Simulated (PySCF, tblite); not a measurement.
# C₆H₆BrN+ (doublet): geometry, infrared bands and EPR parameters

Aim: predict the infrared bands and EPR parameters of C₆H₆BrN+ (doublet) (`[NH2+]c1ccccc1Br`).

Computed with tblite 0.8.0 and PySCF 2.14.0, with density-fitted response routines of our own, on a single molecule in the gas phase. Atoms count from 0, in the outputs and in this text.

## Step 1: Starting geometry

14 atoms, charge 1, multiplicity 2; geometry from: force field or distance geometry start.

Bonds of the start (Å): N0–C1 1.38, C1–C2 1.41, C2–C3 1.39, C3–C4 1.39, C4–C5 1.40, C5–C6 1.39, C6–Br7 1.90, C6–C1 1.41, N0–H8 1.02, N0–H9 1.01, C2–H10 1.09, C3–H11 1.09, C4–H12 1.08, C5–H13 1.09.

## Step 2: Optimising the geometry with GFN2-xTB

The job: settings as JSON, then the geometry in Å.

```
{"job": {"kind": "relax", "xc": "GFN2-xTB", "basis": "xTB"}, "charge": 1, "multiplicity": 2}
N     -2.177800    -0.672700     0.057400
C     -0.859500    -0.274600     0.027900
C      0.145800    -1.234300    -0.223800
C      1.484500    -0.860000    -0.298200
C      1.860300     0.457900    -0.090700
C      0.883600     1.425100     0.149100
C     -0.458600     1.061100     0.209500
Br    -1.735500     2.426000     0.554900
H     -2.887700     0.011800     0.300200
H     -2.450000    -1.645600     0.018500
H     -0.138200    -2.272400    -0.390400
H      2.236400    -1.626400    -0.490300
H      2.904700     0.743500    -0.138000
H      1.191300     2.460100     0.291800
```

Run with:

```sh
$ OMP_NUM_THREADS=1 python probes_run.py task.json out
```

The driver reads the jobs from task.json and runs them one after another.

**Question.** This job is followed by: GFN2-xTB harmonic vibrations, gas phase; UKS B3LYP, def2-TZVP-core on Br, pcH-1 on C H N, non-relativistic, mean-field spin-orbit, GIAO. What will the session give for the following? strongest single infrared mode (GFN2-xTB); zero-point energy (GFN2-xTB); g(iso) (B3LYP); ⟨S²⟩; largest a(iso) (averaged by class).

**Answer**, as computed:

```
                                 quantity                  value
strongest single infrared mode (GFN2-xTB)  1513 cm⁻¹, 201 km/mol
             zero-point energy (GFN2-xTB)          64.3 kcal/mol
                           g(iso) (B3LYP)                2.01249
                                     ⟨S²⟩     0.767 (exact 0.75)
       largest a(iso) (averaged by class)    13C on C4, 27.6 MHz
```

In words: The optimisation took 26 steps and gained 0.122 eV; among the close pairs (by a distance rule), N0–C1 changed most, from 1.377 to 1.325 Å. No mode is imaginary among the 36: a minimum at this level. The strongest single mode, at 1513 cm⁻¹, moves mainly C1 and N0. GFN2-xTB is a fitted tight-binding method: band positions and strengths are rough. Its intensities can rank the bands wrongly. The largest spin populations lie on C4 (0.35 e), N0 (0.34 e). The isotropic g lies 10.2 ppt above the free-electron value. The hyperfine terms hold no scalar relativity, which the heavier nuclei need. The conformer search found further structures of the same energy, which may be mirror or relabelled copies of this one.

Wall-clock times with 14 atoms in the input: PySCF, 3.6 min, on one thread of Arm Neoverse V1. The hosts were shared, so the times are rough.
